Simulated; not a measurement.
# NaF: properties of a relaxed candidate

This session takes a relaxed cell of NaF and sets out to compute bands, density of states and charges, tighten the relaxation, test it by its phonons and get its elastic tensor.

Computed with an electronic-structure code (DFT PBE, scalar-relativistic, plane waves, PAW, unless a step's input says otherwise).

1 further run of the same task is left out (set aside as unsound or not needed).

## 1. The structure to begin with

Symmetry: R3m, No. 160, trigonal system. The conventional cell has a = 9.842 Å, b = 9.842 Å, c = 3.074 Å, α = 90.00°, β = 90.00°, γ = 120.00°. Na (site symmetry m) is surrounded by 5 F at 2.21 to 2.36 Å. F (site symmetry m) has 5 Na at 2.21 to 2.36 Å as nearest neighbours.

As a file:

```cif
data_structure
_symmetry_space_group_name_H-M 'P 1'
_symmetry_Int_Tables_number 1
_cell_length_a 5.7742
_cell_length_b 5.7742
_cell_length_c 5.7742
_cell_angle_alpha 116.920
_cell_angle_beta 116.920
_cell_angle_gamma 116.920
_cell_volume 85.98
loop_
_atom_site_label
_atom_site_type_symbol
_atom_site_fract_x
_atom_site_fract_y
_atom_site_fract_z
_atom_site_occupancy
Na1 Na 0.35017 0.35017 0.03972 1
Na2 Na 0.35017 0.03972 0.35017 1
Na3 Na 0.03972 0.35017 0.35017 1
F1 F 0.64954 0.64954 0.96088 1
F2 F 0.64954 0.96088 0.64954 1
F3 F 0.96088 0.64954 0.64954 1
```

It is the end of an earlier relaxation with the same method, from a generated guess; it is a trial structure. At a tolerance of 0.02 Å it has space group R3m (No. 160); it has 14.33 Å³/atom, an uncorrected energy of -2.62 eV/atom over the elements.

## 2. Bands, states and charges

Contents of input.yaml:

```yaml
crystal:
  lattice:
    - [4.921219203, 2.8412672149, 1.0248192462]
    - [-4.921219203, 2.8412672149, 1.0248192462]
    - [0.0, -5.6825344799, 1.0248191076]
  atoms:
    - { symbol: Na, position: [0.350167, 0.350167, 0.03972] }
    - { symbol: Na, position: [0.350167, 0.03972, 0.350167] }
    - { symbol: Na, position: [0.03972, 0.350167, 0.350167] }
    - { symbol: F, position: [0.649535, 0.649535, 0.960876] }
    - { symbol: F, position: [0.649535, 0.960876, 0.649535] }
    - { symbol: F, position: [0.960876, 0.649535, 0.649535] }
basis:
  ecutwfc: 420
kpoints:
  mp_grid: { grid: [12, 12, 12] }
  band_path:
    path:
      - [[0.0, 0.0, 0.0], [0.5, 0.0, 0.0], [0.5, -0.5, 0.5], [0.18834965, -0.81165035, 0.18834965]]
      - [[0.18834965, 0.18834965, 0.18834965], [0.0, 0.0, 0.0], [0.5, -0.5, 0.0]]
    npoints: 14
hamiltonian:
  xc: pbe
scf:
  occupations: { method: gaussian, width: 0.02 }
  n_extra_bands: 15
output:
  forces: true
  stress: true
  eigenvalues: true
  populations: true
  dos: { projected: true, de: 0.02, nscf_kmesh: { grid: [18, 18, 18] } }
  bader: true
  write_density: true
  write_potential: true
  elf: true
  volumetric_format: npy
```

Run with:

```
$ dft run input.yaml --threads 4 --pin off --max-ram 8192MiB --backend cpu --events-out ev --progress --plain --runs-dir out
```

Standard output:

```text
Warning: RAYON_NUM_THREADS=4 ignored (pool sized by the plan → 4); use --threads N
scf.n_extra_bands = 15 over 24 filled bands (N_el = 48.0): the run solves 39 bands
Engine: dft, aarch64-unknown-linux-gnu
Pseudopotentials: kind: paw
Pseudopotential: Na, paw, valence charge 9, recommended cutoff 420 eV (normal), Na.paw
Pseudopotential: F, paw, valence charge 7, recommended cutoff 420 eV (normal), F.paw
Functional definition: PBE
  parameter kappa = 0.804
  parameter beta = 0.06672455060314922
  exchange = pbe_x(kappa = kappa, mu = beta*pi^2/3)
  correlation = pbe_c(beta = beta)
Crystal: 6 atoms, lattice volume = 85.977 Å³
Basis set: ecut = 420 eV, 1695 PW (Γ), exchange–correlation on 80×80×80 points (8 copies of the dense FFT grid, shifted against one another)
Bands: 39, of which v1, the nominal top of the filled ones, is band 24 counted from 1 (23 counted from 0)
Symmetry: 6 space group operations
Space group: R3m (ITA 160), of the structure as read, at distance tolerance 4.4e-5 Å
k-points: 189 of 1728 (time reversal used)
Non-local potential: Na, projectors of the file, l = 0: 3, l = 1: 2, l = 2: 1
Non-local potential: F, projectors of the file, l = 0: 2, l = 1: 2, l = 2: 1
PAW form: soft (Blöchl's): semilocal exchange-correlation on the pseudo side does not see the compensation charge
PAW one-centre angular grid: Na, 110 points (default); XC on 64 Gauss nodes
PAW one-centre angular grid: F, 110 points (default); XC on 64 Gauss nodes
Initial density: superposition of atomic densities (neutral atoms: chi_scale 0, normalization atom), corrected by the library's trained network
Initial wavefunctions: pseudopotential atomic-orbital guess
Functional: x = pbe(κ = 0.804, μ = 0.2195149727645171), c = pbe(β = 0.06672455060314922)
SCF iter   1: F=—  HF=-6891.719656 eV  |F-HF|=—  |Δ(HF+E_count)|=         —  Δρ=7.30e-4  dr2=2.48e-4  ethr=1.77e-3  ⟨swp⟩=6.1  Hψ=30964  notcnv=0  defer=557
preconditioner: auto → Resta (q_TF=auto, 2.476 Å⁻¹)  ε∞=2.0  [insulator: Δε(μ)=5.462 eV  Ē_g=26.587 eV  σ=0.020 eV  W_gap=1.00  n_scr=18 (ndim 8)  ℏωp=26.0 eV  f_vac=0.224  D(μ)=0.00/eV (n_scr^D=0)  ε∞_Penn≈2.0]
SCF iter   2: F=—  HF=-6891.719097 eV  |F-HF|=—  |Δ(HF+E_count)|=   5.59e-4  Δρ=5.03e-4  dr2=9.88e-5  ethr=5.18e-7  ⟨swp⟩=3.0  Hψ=16101  notcnv=0  defer=1618
SCF iter   3: F=—  HF=-6891.719166 eV  |F-HF|=—  |Δ(HF+E_count)|=   6.92e-5  Δρ=2.18e-4  dr2=2.03e-5  ethr=2.06e-7  ⟨swp⟩=2.0  Hψ=7412  notcnv=0  defer=1618
SCF iter   4: F=—  HF=-6891.719267 eV  |F-HF|=—  |Δ(HF+E_count)|=   1.01e-4  Δρ=6.50e-5  dr2=1.64e-6  ethr=4.23e-8  ⟨swp⟩=2.0  Hψ=11148  notcnv=0  defer=1618
SCF iter   5: F=—  HF=-6891.719267 eV  |F-HF|=—  |Δ(HF+E_count)|=   7.58e-8  Δρ=4.47e-5  dr2=7.34e-7  ethr=3.43e-9  ⟨swp⟩=2.2  Hψ=9732  notcnv=0  defer=1618
SCF iter   6: F=-6891.719267 eV  HF=-6891.719267 eV  |F-HF|=1.49e-8  |Δ(HF+E_count)|=   1.05e-7  Δρ=4.27e-6  dr2=9.26e-9  ethr=2.08e-10  ⟨swp⟩=11.2  Hψ=51136  notcnv=0
SCF 1 converged in 6 iterations: F = -6891.719267 eV  dr2 = 9.26e-9
NSCF: frozen V_eff on 72 k-points
NSCF: frozen V_eff on 580 k-points
SCF converged after 6 iterations
Free energy (F): -6891.719267 eV
Harris-Foulkes:  -6891.719267 eV  (|F-HF|=1.49e-8)
Internal energy: -6891.719267 eV  (E = F + TS)
E sigma→0 (E₀):  -6891.719267 eV
Fermi energy:    2.936374 eV
--- Per-component energies (eV) ---
  E_band       = -751.554172
  E_kinetic    = 985.832153
  E_local      = -5492.615566  (includes V_loc(G=0)·N_el)
  E_nonlocal   = 565.778696
  E_hartree    = 1984.029226
  E_xc         = -359.995487
  E_vxc        = -461.710480  (∫ρ·V_xc dr)
  E_paw        = -1390.686855  (= ΣΔE_a)
  E_vpaw       = -316.904899  (= ΣTr[D̂ρ^β])
  E_aug_tail   = 0.006276  (compensation charges beyond the density's cutoff)
  E_ewald      = -3184.067709
  E_smearing   = -0.000000  (= −TS)
  E_closure    = -0.000000  (closes the sum)
  Σ components = -6891.719267   (vs F -6891.719267, Δ=0.00e0)
--- Forces (eV/Å), atoms counted from 1 ---
  atom   1  Na    -0.00000000    -0.00181165    -0.00326099
  atom   2  Na    -0.00156893     0.00090582    -0.00326099
  atom   3  Na     0.00156893     0.00090582    -0.00326099
  atom   4  F     -0.00000000     0.00282667     0.00326265
  atom   5  F      0.00244797    -0.00141333     0.00326265
  atom   6  F     -0.00244797    -0.00141333     0.00326265
  max |Σ_I F_I| component: 5.00e-6 eV/Å
--- Stress (GPa, compression-positive) ---
        0.028636       0.000000      -0.000000
        0.000000       0.028636       0.000000
       -0.000000       0.000000       0.011941
  P = ⅓ Tr σ = 0.0231 GPa (0.231 kbar)
--- Band table (eV; the first three rows and the last of 189) ---
  k-point 0: bands = ["-47.3833", "-47.3732", "-47.3732", "-19.7525", "-19.7525", "-19.3779", "-19.2947", "-19.2663", "-19.2663", "-19.2497", "-19.2359", "-19.2359", "-18.9021", "-18.2864", "-18.2864", "-0.9457", "-0.8129", "-0.8129", "-0.5681", "0.0067", "0.0067", "0.1576", "0.1980", "0.1980", "5.6704", "10.5292", "10.9127", "12.1331", "12.1331", "13.3954", "13.3954", "17.4340", "19.2199", "19.2199", "20.5988", "20.5988", "20.9222", "21.2603", "21.2904"]
  k-point 1: bands = ["-47.3826", "-47.3726", "-47.3726", "-19.7396", "-19.7357", "-19.3760", "-19.3227", "-19.2925", "-19.2681", "-19.2666", "-19.2441", "-19.2423", "-18.8251", "-18.2980", "-18.2935", "-0.9494", "-0.8068", "-0.7652", "-0.5359", "-0.0154", "0.0001", "0.0476", "0.1301", "0.1346", "5.8763", "10.5595", "10.9121", "12.1658", "12.2017", "13.6062", "13.6084", "17.2179", "18.8743", "19.0250", "19.3904", "19.5974", "20.8398", "21.3558", "21.6473"]
  k-point 2: bands = ["-47.3807", "-47.3713", "-47.3711", "-19.7053", "-19.6884", "-19.4516", "-19.3670", "-19.2874", "-19.2806", "-19.2786", "-19.2581", "-19.2533", "-18.6834", "-18.3315", "-18.3133", "-0.9341", "-0.7807", "-0.6618", "-0.4588", "-0.2628", "-0.1213", "-0.1094", "0.0353", "0.0596", "6.4376", "10.6629", "10.9303", "12.2826", "12.4200", "14.1348", "14.1549", "16.5560", "17.5247", "17.6653", "18.9837", "19.5960", "20.2264", "21.1122", "21.5475"]
  k-point 188: bands = ["-47.3714", "-47.3662", "-47.3662", "-19.6875", "-19.5631", "-19.5631", "-19.3427", "-19.3222", "-19.3222", "-19.2960", "-19.2960", "-19.2486", "-18.4165", "-18.4165", "-18.3955", "-1.0630", "-0.9946", "-0.9946", "-0.6491", "-0.4322", "-0.4322", "-0.0757", "-0.0757", "-0.0262", "11.1385", "11.1863", "11.1863", "11.5624", "11.5624", "12.6629", "14.5494", "16.0942", "16.0942", "17.5965", "17.5965", "19.0621", "19.6856", "20.1385", "20.4513"]
--- Löwdin populations: 6 sites ---
  site symbol       q [e]
     0     Na      8.1985
     1     Na      8.1985
     2     Na      8.1985
     3      F      7.7537
     4      F      7.7537
     5      F      7.7537
  spilling = 0.002990 (of n_electrons = 48.000000)
--- Bader charges: 6 sites ---
  site symbol  charge [e]  shift [e]
     0     Na      0.8823     0.0005
     1     Na      0.8823     0.0005
     2     Na      0.8823     0.0005
     3      F     -0.8823     0.0005
     4      F     -0.8823     0.0005
     5      F     -0.8823     0.0005
  estimated error of the sums over rays = 1.1e-4 e
```

Run time: 62 s. Hardware: 4 threads of Arm Neoverse V2, shared host; peak memory 1.2 GiB.

By site:

```
atom  Löwdin electrons  Bader charge (e)  Bader volume (Å³)
 Na1              8.20             +0.88                9.2
 Na2              8.20             +0.88                9.2
 Na3              8.20             +0.88                9.2
  F4              7.75             -0.88               19.5
  F5              7.75             -0.88               19.5
  F6              7.75             -0.88               19.5
```

From bands.tsv, the levels nearest the gap at the path's corners, in eV from the valence-band top:

| point | band 21 | band 22 | band 23 | band 24 | band 25 | band 26 | band 27 |
| --- | --- | --- | --- | --- | --- | --- | --- |
| Γ | -0.20 | -0.04 | 0.00 | 0.00 | 5.47 | 10.33 | 10.71 |
| L | -0.54 | -0.44 | -0.22 | -0.11 | 9.95 | 10.50 | 11.15 |
| T | -0.64 | -0.28 | -0.28 | -0.23 | 10.94 | 10.98 | 10.98 |
| P0 | -0.68 | -0.42 | -0.15 | -0.15 | 10.39 | 10.39 | 10.41 |
| P2 | -0.68 | -0.42 | -0.15 | -0.15 | 10.39 | 10.39 | 10.41 |
| Γ | -0.20 | -0.04 | 0.00 | 0.00 | 5.47 | 10.33 | 10.71 |
| F | -0.28 | -0.06 | -0.01 | 0.00 | 7.45 | 7.69 | 9.83 |

Highest filled and lowest empty level along the path:

```
distance (1/Å)  highest filled (eV)  lowest empty (eV)
          0.00                 0.00               5.47
          0.31                -0.13               6.04
          0.62                -0.14               7.44
          0.93                -0.12               9.22
          1.18                -0.12               9.98
          1.36                -0.17              10.22
          1.54                -0.24              10.63
          1.72                -0.23              10.94
          2.27                -0.26               8.75
          2.82                -0.01               7.97
          3.36                -0.19               9.22
          3.72                -0.14              10.08
          4.05                -0.13               8.11
          4.38                -0.14               6.44
          4.71                -0.02               5.51
          4.93                 0.00               5.59
          5.11                 0.00               6.08
          5.29                 0.00               6.86
```

States per cell in windows of 1 eV, from dos.tsv and pdos.tsv (zero at the valence-band top):

| from | to | total | Na 3s | F 2p |
| --- | --- | --- | --- | --- |
| -7 | -6 | 0.00 | 0.00 | 0.00 |
| -6 | -5 | 0.00 | 0.00 | 0.00 |
| -5 | -4 | 0.00 | 0.00 | 0.00 |
| -4 | -3 | 0.00 | 0.00 | 0.00 |
| -3 | -2 | 0.00 | 0.00 | 0.00 |
| -2 | -1 | 4.30 | 0.23 | 4.02 |
| -1 | 0 | 13.59 | 0.13 | 13.32 |
| 0 | 1 | 0.11 | 0.00 | 0.11 |
| 1 | 2 | 0.00 | 0.00 | 0.00 |
| 2 | 3 | 0.00 | 0.00 | 0.00 |
| 3 | 4 | 0.00 | 0.00 | 0.00 |
| 4 | 5 | 0.00 | 0.00 | 0.00 |
| 5 | 6 | 0.07 | 0.06 | 0.00 |
| 6 | 7 | 0.36 | 0.28 | 0.02 |
| 7 | 8 | 0.65 | 0.51 | 0.06 |
| 8 | 9 | 0.97 | 0.78 | 0.08 |
| 9 | 10 | 1.52 | 1.04 | 0.08 |

A further 30 or so states lie below the table's range.

The maps below are laid out on this run's own conventional cell (a, b, c = 9.842, 9.842, 3.074 Å).

Density in a lattice plane of the grid's cell (edges 9.84 and 9.84 Å, at 0.087 of the third edge), which holds F.

Ten even steps from '0' (0.01 e/Å³) to '9' (11.49 e/Å³):
```
000100000000000000000000
003300000012000000141000
001000000021000000110000
000000000000000000000000
000000000000000000000000
000000000000000000000000
000000000000000000000000
000110000001000000000000
001300000021000000000000
000000000000002100000120
000000000000179200003950
000000000000263000015510
000000000000000000000000
000000000000000000000000
000100000000000000000000
003300000000001100000000
000000000000058200000000
000000000000285000000000
000000000000110000000000
000000000000000000000000
```
Columns run along the first of these edges and rows up along the second, over one cell in 24 and 20 even steps from the bottom left corner. Atoms in the plane (fractional): F at (0.56, 0.13), F at (0.56, 0.44), F at (0.87, 0.44).

ELF in the same plane.

Ten even steps from ' ' (0.00) to '@' (0.81):
```
    --++==            ::..          ..++++::    
  --####++        ..**##++        ..**##**..  ..
  ==##++  ..--::  ==##**  ..--::  ::****....==::
  ....  ..==++::  ::--  ..++++::    ..  ..++++::
      ..==++++::      ::++++==..      ..==++==..
      ........        ........        ..::::..  
        ..            ..                        
    ::****::        ++**++    ....          ..::
::  **##++  ....  ==####....**##**::    ..++####
::  ++--  ::++::  --++  ::@@@@@@%%::  ::%%@@@@@@
::      --++++::      --@@%%##@@**  ..##@@**@@@@
      ::====--..    ::%%@@%%@@%%::  ==@@@@@@@@**
                    --##@@@@**::    ==%%@@%%++..
      ....          ..----..        ..----::    
    ++##++                ..--++--              
  ==####--  ::::        --%%@@@@##::      ..::..
  ==++::  --==--      ==@@@@##@@##::    ..====::
      ..==++==::    ::%%@@##@@@@++    ..==++++::
      ::----::      ==%%@@@@%%++..    ..----::..
                    ..::::::..                  
```
Columns run along the first of these edges and rows up along the second, over one cell in 24 and 20 even steps from the bottom left corner. Atoms in the plane (fractional): F at (0.56, 0.13), F at (0.56, 0.44), F at (0.87, 0.44).

Both are smooth fields of the valence electrons: close to the nuclei they are not physical.

Maxima of ELF outside the ion cores: 0.82 in the shell around F, 0.6 Å from F.

## 3. Changed: ecutwfc 800 eV

Contents of input.yaml:

```yaml
crystal:
  lattice:
    - [4.921219203, 2.8412672149, 1.0248192462]
    - [-4.921219203, 2.8412672149, 1.0248192462]
    - [0.0, -5.6825344799, 1.0248191076]
  atoms:
    - { symbol: Na, position: [0.350167, 0.350167, 0.03972] }
    - { symbol: Na, position: [0.350167, 0.03972, 0.350167] }
    - { symbol: Na, position: [0.03972, 0.350167, 0.350167] }
    - { symbol: F, position: [0.649535, 0.649535, 0.960876] }
    - { symbol: F, position: [0.649535, 0.960876, 0.649535] }
    - { symbol: F, position: [0.960876, 0.649535, 0.649535] }
basis:
  ecutwfc: "800 eV"
kpoints:
  mp_grid: { grid: [12, 12, 12] }
hamiltonian:
  xc: pbe
scf:
  occupations: { method: gaussian, width: 0.02 }
output:
  forces: true
  eigenvalues: true
  stress: true
```

Run with:

```
$ dft run input.yaml --threads 4 --pin off --max-ram 8192MiB --backend cpu --events-out ev --progress --plain --runs-dir out
```

Standard output (excerpt; [...] marks lines left out):

```text
Warning: RAYON_NUM_THREADS=4 ignored (pool sized by the plan → 4); use --threads N
[...]
[... 4 set-up lines as earlier in the session ...]
[...]
Crystal: 6 atoms, lattice volume = 85.977 Å³
[...]
  atom   3  Na     0.00180751     0.00104357    -0.00319496
  atom   4  F     -0.00000000     0.00323621     0.00319714
  atom   5  F      0.00280264    -0.00161810     0.00319714
  atom   6  F     -0.00280264    -0.00161810     0.00319714
[...]
--- Stress (GPa, compression-positive) ---
        0.031268       0.000000      -0.000000
        0.000000       0.031268       0.000000
       -0.000000       0.000000       0.011192
  P = ⅓ Tr σ = 0.0246 GPa (0.246 kbar)
--- Band table (eV; the first three rows and the last of 189) ---
[...]
```

It took 18 s on 4 threads of Arm Neoverse V2, shared host; peak memory 1.2 GiB.

| run | ending | energy change | pressure (GPa) | gap (eV) | force (eV/Å) | cycles | time |
| --- | --- | --- | --- | --- | --- | --- | --- |
| step 2 | converged | 0 | 0.0 | 5.47 | 0.00 | 6 | 62 s |
| variant | converged | -3.2 meV/atom | 0.0 | 5.47 | 0.00 | 6 | 18 s |

Changing the cutoff moves the energy by -3.2 meV/atom. More plane waves (800 against 420 eV) lower the energy, so the reference carries about that much basis error.

(Continued in part 2 of 4.)
